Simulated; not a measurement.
# Co2Ru: a trial structure relaxed, part 4 of 4

The task: take a trial cell of Co2Ru to zero force and stress.

DFT PBE, scalar-relativistic, plane waves, PAW. Earlier steps stand in the parts before.

### Step 5. Variant: dispersion d3bj

Input file input.yaml:

```yaml
crystal:
  lattice:
    - [4.4695887833, 0.0, 0.0]
    - [-2.2347943916, 3.8707774308, 0.0]
    - [0.0, 0.0, 4.1054799099]
  atoms:
    - { symbol: Co, position: [0.0, 0.0, 0.0], spin: -1.52 }
    - { symbol: Co, position: [0.3241380841, 0.0, 0.5], spin: -1.52 }
    - { symbol: Co, position: [0.0, 0.3241380841, 0.5], spin: -1.52 }
    - { symbol: Co, position: [0.6758619159, 0.6758619159, 0.5], spin: -1.52 }
    - { symbol: Ru, position: [0.6666666667, 0.3333333333, 0.0] }
    - { symbol: Ru, position: [0.3333333333, 0.6666666667, 0.0] }
basis:
  ecutwfc: 420
kpoints:
  mp_grid: { grid: [12, 12, 10] }
hamiltonian:
  xc: pbe
  dispersion: d3bj
scf:
  occupations: { method: gaussian, width: 0.1 }
output:
  forces: true
  eigenvalues: true
  stress: true
magnetization:
  spin_polarized: true
```

Run with:

```console
> dft run input.yaml --threads 4 --pin off --max-ram 8192MiB --backend cpu --events-out ev --progress --plain --runs-dir out
```

The program printed:

```text
Warning: RAYON_NUM_THREADS=4 ignored (pool sized by the plan → 4); use --threads N
Engine: dft, x86_64-unknown-linux-gnu
Pseudopotentials: kind: paw
Pseudopotential: Co, paw, valence charge 17, recommended cutoff 420 eV (normal), Co.paw
Pseudopotential: Ru, paw, valence charge 16, recommended cutoff 420 eV (normal), Ru.paw
Functional definition: PBE
  parameter kappa = 0.804
  parameter beta = 0.06672455060314922
  exchange = pbe_x(kappa = kappa, mu = beta*pi^2/3)
  correlation = pbe_c(beta = beta)
Crystal: 6 atoms, lattice volume = 71.028 Å³
Basis set: ecut = 420 eV, 1387 PW (Γ), exchange–correlation on 60×60×60 points (8 copies of the dense FFT grid, shifted against one another)
Bands: 64, of which v1, the nominal top of the filled ones, is band 50 counted from 1 (49 counted from 0)
Symmetry: 12 space group operations
Space group: P-62m (ITA 189), of the structure as read, at distance tolerance 4.1e-5 Å
Magnetic group: BNS 189.221 (UNI 1451), of the structure as read, at distance tolerance 4.1e-5 Å
k-points: 114 of 1440 (time reversal used)
Non-local potential: Co, projectors of the file, l = 0: 3, l = 1: 2, l = 2: 3, l = 3: 1
Non-local potential: Ru, projectors of the file, l = 0: 3, l = 1: 2, l = 2: 2, l = 3: 1
PAW form: soft (Blöchl's): semilocal exchange-correlation on the pseudo side does not see the compensation charge
PAW one-centre angular grid: Co, 590 points (default); XC on 64 Gauss nodes
PAW one-centre angular grid: Ru, 590 points (default); XC on 64 Gauss nodes
Initial density: superposition of atomic densities (chi_scale 0.1, normalization cell)
Starting moments: Σ|m| = 6.08 μB on 4 of 6 sites
Initial wavefunctions: pseudopotential atomic-orbital guess
Functional: x = pbe(κ = 0.804, μ = 0.2195149727645171), c = pbe(β = 0.06672455060314922)
SCF iter   1: F=—  HF=-32263.270260 eV  |F-HF|=—  |Δ(HF+E_count)|=         —  Δρ=7.30e-2 (↑6.26e-2 ↓7.30e-2)  dr2=1.54e1  dr2_m=3.26e-1  M=-4.428 μB ∫|m|=4.971 μB  β_m=0.30  ethr=3.10e-3  ⟨swp⟩=5.6  Hψ=44208  notcnv=0  defer=185
Mixer restart at iter 1: flushing history
preconditioner: auto → Kerker (q_TF=auto, 2.888 Å⁻¹)  [metal: Δε(μ)=0.002 eV  Ē_g=6.899 eV  σ=0.100 eV  W_gap=0.01  n_scr=26 (ndim 8)  ℏωp=31.8 eV  f_vac=0.000  D(μ)=7.24/eV (n_scr^D=94)]
spin=Collinear: Kerker preconditioning applied to the charge; magnetization (m = ρ↑ − ρ↓) channel mixes plain (no charge-response kernel on spin).
SCF iter   2: F=—  HF=-32262.332911 eV  |F-HF|=—  |Δ(HF+E_count)|=   9.37e-1  Δρ=3.85e-2 (↑3.85e-2 ↓3.76e-2)  dr2=6.25e0  dr2_m=5.57e-2  M=-4.710 μB ∫|m|=5.302 μB  β_m=0.48  ethr=3.10e-3  ⟨swp⟩=2.7  Hψ=24710  notcnv=0  defer=1190
SCF iter   3: F=—  HF=-32263.992561 eV  |F-HF|=—  |Δ(HF+E_count)|=    1.66e0  Δρ=1.81e-2 (↑1.81e-2 ↓1.11e-2)  dr2=1.37e-1  dr2_m=7.27e-2  M=-5.146 μB ∫|m|=5.733 μB  β_m=0.50  ethr=3.10e-3  ⟨swp⟩=2.3  Hψ=24091  notcnv=0  defer=1190
SCF iter   4: F=—  HF=-32264.017194 eV  |F-HF|=—  |Δ(HF+E_count)|=   2.46e-2  Δρ=1.27e-2 (↑8.97e-3 ↓1.27e-2)  dr2=4.02e-1  dr2_m=6.36e-3  M=-4.996 μB ∫|m|=5.634 μB  β_m=0.50  ethr=1.37e-4  ⟨swp⟩=2.1  Hψ=29388  notcnv=0  defer=1209
SCF iter   5: F=—  HF=-32264.171736 eV  |F-HF|=—  |Δ(HF+E_count)|=   1.55e-1  Δρ=5.61e-3 (↑5.61e-3 ↓2.78e-3)  dr2=8.64e-2  dr2_m=2.47e-3  M=-4.966 μB ∫|m|=5.618 μB  β_m=0.75  ethr=1.37e-4  ⟨swp⟩=2.0  Hψ=22227  notcnv=0  defer=1209
SCF iter   6: F=—  HF=-32264.161229 eV  |F-HF|=—  |Δ(HF+E_count)|=   1.05e-2  Δρ=7.28e-3 (↑7.28e-3 ↓3.26e-3)  dr2=5.60e-2  dr2_m=7.49e-3  M=-5.108 μB ∫|m|=5.744 μB  β_m=0.87  ethr=8.64e-5  ⟨swp⟩=2.1  Hψ=21591  notcnv=0  defer=1206
SCF iter   7: F=—  HF=-32264.166747 eV  |F-HF|=—  |Δ(HF+E_count)|=   5.52e-3  Δρ=6.04e-3 (↑6.04e-3 ↓2.47e-3)  dr2=3.74e-2  dr2_m=4.12e-3  M=-5.117 μB ∫|m|=5.751 μB  β_m=0.94  ethr=5.60e-5  ⟨swp⟩=1.4  Hψ=15801  notcnv=0  defer=1199
SCF iter   8: F=—  HF=-32264.167058 eV  |F-HF|=—  |Δ(HF+E_count)|=   3.11e-4  Δρ=2.74e-3 (↑2.74e-3 ↓1.73e-3)  dr2=8.68e-3  dr2_m=3.93e-4  M=-5.093 μB ∫|m|=5.731 μB  β_m=0.76  ethr=3.74e-5  ⟨swp⟩=2.0  Hψ=18652  notcnv=0  defer=1201
SCF iter   9: F=—  HF=-32264.166373 eV  |F-HF|=—  |Δ(HF+E_count)|=   6.85e-4  Δρ=9.15e-4 (↑9.15e-4 ↓3.83e-4)  dr2=5.09e-4  dr2_m=2.06e-4  M=-5.102 μB ∫|m|=5.741 μB  β_m=0.88  ethr=8.68e-6  ⟨swp⟩=2.0  Hψ=17679  notcnv=0  defer=1196
SCF iter  10: F=—  HF=-32264.166434 eV  |F-HF|=—  |Δ(HF+E_count)|=   6.07e-5  Δρ=1.16e-4 (↑1.16e-4 ↓8.31e-5)  dr2=9.72e-6  dr2_m=4.84e-6  M=-5.111 μB ∫|m|=5.750 μB  β_m=0.86  ethr=5.09e-7  ⟨swp⟩=2.1  Hψ=20409  notcnv=0  defer=1197
SCF iter  11: F=—  HF=-32264.166427 eV  |F-HF|=—  |Δ(HF+E_count)|=   6.64e-6  Δρ=1.40e-4 (↑1.40e-4 ↓4.12e-5)  dr2=1.60e-5  dr2_m=2.46e-6  M=-5.112 μB ∫|m|=5.751 μB  β_m=0.93  ethr=9.72e-9  ⟨swp⟩=2.5  Hψ=25230  notcnv=0  defer=1197
SCF iter  12: F=—  HF=-32264.166428 eV  |F-HF|=—  |Δ(HF+E_count)|=   4.27e-7  Δρ=4.78e-5 (↑4.78e-5 ↓1.40e-5)  dr2=2.19e-6  dr2_m=2.85e-7  M=-5.111 μB ∫|m|=5.750 μB  β_m=0.96  ethr=9.72e-9  ⟨swp⟩=1.8  Hψ=16821  notcnv=0  defer=1197
SCF iter  13: F=—  HF=-32264.166428 eV  |F-HF|=—  |Δ(HF+E_count)|=   4.74e-8  Δρ=5.14e-5 (↑5.14e-5 ↓1.43e-5)  dr2=2.11e-6  dr2_m=2.83e-7  M=-5.111 μB ∫|m|=5.750 μB  β_m=0.98  ethr=2.19e-9  ⟨swp⟩=2.0  Hψ=25300  notcnv=0  defer=1197
SCF iter  14: F=—  HF=-32264.166428 eV  |F-HF|=—  |Δ(HF+E_count)|=   1.00e-7  Δρ=1.37e-5 (↑1.37e-5 ↓5.62e-6)  dr2=1.69e-7  dr2_m=1.61e-8  M=-5.112 μB ∫|m|=5.751 μB  β_m=0.99  ethr=2.11e-9  ⟨swp⟩=1.6  Hψ=16298  notcnv=0  defer=1197
SCF iter  15: F=—  HF=-32264.166428 eV  |F-HF|=—  |Δ(HF+E_count)|=   1.10e-9  Δρ=1.04e-6 (↑1.04e-6 ↓9.84e-7)  dr2=1.85e-9  dr2_m=9.66e-11  M=-5.111 μB ∫|m|=5.751 μB  β_m=1.00  ethr=1.69e-10  ⟨swp⟩=2.0  Hψ=17696  notcnv=0  defer=1197
SCF iter  16: F=-32264.166428 eV  HF=-32264.166428 eV  |F-HF|=7.81e-9  |Δ(HF+E_count)|=  4.95e-10  Δρ=2.56e-6 (↑2.56e-6 ↓1.13e-6)  dr2=8.42e-9  dr2_m=3.69e-10  M=-5.111 μB ∫|m|=5.751 μB  ethr=1.85e-12  ⟨swp⟩=7.5  Hψ=51742  notcnv=0
SCF 1 converged in 16 iterations: F = -32264.166428 eV  dr2 = 8.42e-9
SCF converged after 16 iterations
Magnetization: -5.1115 μB (47.4443 up, 52.5557 down)
Absolute magnetization: 5.7554 μB (∫|ρ↑−ρ↓|, with the PAW one-centre terms)
Spin contamination: 0.2377 ħ² per cell (⟨S²⟩ above its minimum at these occupations)
Per-site moments (μB) at R_I (Å): [(-1.3939061553232635, 1.0364064175270147), (-1.314420708969367, 1.0350997638285921), (-1.314420708969367, 1.0350997638285921), (-1.314420708969366, 1.0350997638285921), (-0.01363476298882472, 1.0513777668735484), (-0.013634762988825086, 1.0513777668735487)]
Free energy (F): -32264.166428 eV
Harris-Foulkes:  -32264.166428 eV  (|F-HF|=7.81e-9)
Internal energy: -32264.123823 eV  (E = F + TS)
E sigma→0 (E₀):  -32264.145125 eV
Entropy (-TS):   -0.042605 eV (-7.101 meV/atom)
Fermi energy:    20.396203 eV
--- Per-component energies (eV) ---
  E_band       = -1066.032987
  E_kinetic    = 2842.983294
  E_local      = -14094.200035  (includes V_loc(G=0)·N_el)
  E_nonlocal   = 2502.565655
  E_hartree    = 5689.178868
  E_xc         = -1017.128225
  E_vxc        = -1299.233590  (∫ρ·V_xc dr)
  E_paw        = -12981.243060  (= ΣΔE_a)
  E_vpaw       = -2396.504825  (= ΣTr[D̂ρ^β])
  E_aug_tail   = -0.000059  (compensation charges beyond the density's cutoff)
  E_ewald      = -15203.391619
  E_disp       = -2.888642  (pairwise vdW)
  E_smearing   = -0.042605  (= −TS)
  E_closure    = 0.000000  (closes the sum)
  Σ components = -32264.166428   (vs F -32264.166428, Δ=0.00e0)
--- Forces (eV/Å), atoms counted from 1 ---
  atom   1  Co     0.00000000    -0.00000000     0.00000000
  atom   2  Co     0.00638819    -0.00000000    -0.00000000
  atom   3  Co    -0.00319409     0.00553233    -0.00000000
  atom   4  Co    -0.00319409    -0.00553233    -0.00000000
  atom   5  Ru     0.00000000     0.00000000    -0.00000000
  atom   6  Ru     0.00000000    -0.00000000     0.00000000
  max |Σ_I F_I| component: 5.13e-17 eV/Å
--- Stress (GPa, compression-positive) ---
       -6.719541      -0.000000       0.000000
       -0.000000      -6.719541       0.000000
        0.000000       0.000000      -6.736319
  P = ⅓ Tr σ = -6.7251 GPa (-67.251 kbar)
--- Band table (eV; the first three rows and the last of 228) ---
  k-point 0 ↑: bands = ["-73.8635", "-73.8346", "-73.8346", "-73.7471", "-52.5998", "-52.4597", "-37.2798", "-37.2244", "-37.2244", "-37.1624", "-37.1624", "-37.1520", "-37.1398", "-37.0967", "-37.0967", "-37.0074", "-37.0074", "-36.9455", "-22.8073", "-22.8073", "-22.5881", "-22.4626", "-22.2768", "-22.2768", "11.7771", "15.0389", "16.1482", "16.1482", "16.4419", "16.4419", "16.7263", "17.3729", "17.3729", "17.4316", "17.9076", "17.9076", "18.7405", "18.7405", "18.7819", "19.0373", "19.0721", "19.5303", "19.5303", "19.7710", "19.7710", "19.8376", "19.8376", "20.8125", "21.0606", "21.0606", "21.1232", "21.2985", "21.2985", "21.4014", "21.4014", "21.4924", "25.6981", "25.7505", "25.7505", "27.0191", "27.0191", "27.5700", "28.7588", "33.6459"]
  k-point 1 ↑: bands = ["-73.8633", "-73.8346", "-73.8346", "-73.7473", "-52.5998", "-52.4597", "-37.2774", "-37.2266", "-37.2266", "-37.1612", "-37.1612", "-37.1521", "-37.1420", "-37.0955", "-37.0955", "-37.0076", "-37.0076", "-36.9454", "-22.8071", "-22.8071", "-22.5892", "-22.4624", "-22.2767", "-22.2767", "11.8838", "15.0406", "16.1452", "16.1452", "16.4943", "16.4943", "16.7743", "17.3639", "17.3639", "17.4430", "17.8642", "17.8642", "18.7393", "18.7393", "18.7632", "19.0098", "19.0298", "19.4743", "19.4743", "19.8229", "19.8229", "19.8594", "19.8594", "20.4782", "21.0715", "21.0715", "21.1400", "21.2116", "21.2116", "21.3522", "21.3522", "21.5102", "25.7158", "25.9508", "25.9508", "27.1080", "27.1080", "27.4914", "29.2493", "32.7693"]
  k-point 2 ↑: bands = ["-73.8629", "-73.8346", "-73.8346", "-73.7478", "-52.6000", "-52.4596", "-37.2708", "-37.2320", "-37.2320", "-37.1585", "-37.1585", "-37.1526", "-37.1480", "-37.0921", "-37.0921", "-37.0085", "-37.0085", "-36.9453", "-22.8067", "-22.8067", "-22.5923", "-22.4620", "-22.2766", "-22.2766", "12.1967", "15.0224", "16.1491", "16.1491", "16.6268", "16.6268", "16.9071", "17.3268", "17.3268", "17.4649", "17.7821", "17.7821", "18.7076", "18.7288", "18.7288", "18.9002", "18.9331", "19.3560", "19.3560", "19.7406", "19.7881", "19.7881", "20.0637", "20.0637", "20.8699", "20.8699", "21.1184", "21.1184", "21.1823", "21.3273", "21.3273", "21.5571", "25.7545", "26.4756", "26.4756", "27.2712", "27.3641", "27.3641", "30.5040", "31.5814"]
  k-point 113 ↓: bands = ["-75.4379", "-75.4328", "-75.4328", "-75.4213", "-52.5550", "-52.5550", "-38.8016", "-38.7615", "-38.7615", "-38.7307", "-38.7195", "-38.7195", "-38.6599", "-38.6599", "-38.6439", "-38.6439", "-38.6404", "-38.6162", "-22.9006", "-22.5709", "-22.5709", "-22.5457", "-22.5457", "-22.2385", "14.5936", "14.7205", "15.2595", "15.2595", "15.5464", "15.5464", "16.5981", "16.5981", "16.7088", "16.8834", "17.0045", "17.0045", "18.2295", "18.4894", "18.4894", "18.5742", "18.5742", "18.7231", "18.7723", "18.7723", "18.8215", "18.9419", "18.9419", "19.1032", "19.5580", "19.5580", "20.1640", "20.1640", "20.3752", "20.7218", "21.3801", "21.3801", "21.3982", "21.4575", "21.4575", "21.6120", "31.2844", "31.2844", "31.4399", "33.2505"]
```

Run time: 81 s. Hardware: 4 threads of Intel Xeon at 2.50GHz (Skylake/Cascade Lake), shared host; peak memory 0.99 GiB.

```csv
run,ending,energy change,pressure (GPa),gap (eV),abs. moment (μB),force (eV/Å),cycles,time
step 4,converged,0,0.0,0.00,5.76,0.01,-,4.7 min
variant,converged,-481.4 meV/atom (offset of the dispersion model),-6.7,0.00,5.76,0.01,16,81 s
```

Changing the dispersion term moves the energy by -481.4 meV/atom, and the pressure goes from 0.0 to -6.7 GPa. The dispersion term adds attraction between atoms and pulls the pressure down.

### Step 6. Summary of results

The summary covers parts 1 to 4. Changes of volume or cell count from the first structure of part 1.

| quantity | value |
| --- | --- |
| symmetry at the end (tolerance 0.05 Å) | space group P-62m (No. 189) |
| conventional cell | a = 4.470 Å, b = 4.470 Å, c = 4.105 Å, α = 90.00°, β = 90.00°, γ = 120.00° |
| volume | 11.84 Å³/atom |
| energy over the elements | +0.12 eV/atom |
| gap on the mesh | none (metal) |
| total moment | -5.11 μB/cell |

The space group P-62m (No. 189) is kept, and the volume per atom grows by 3.6 % from the first guess. With a positive formation energy it can't be a ground state. No finished test with a distortion of lower symmetry is shown, so the end may be a saddle point. Other magnetic orders were not searched.
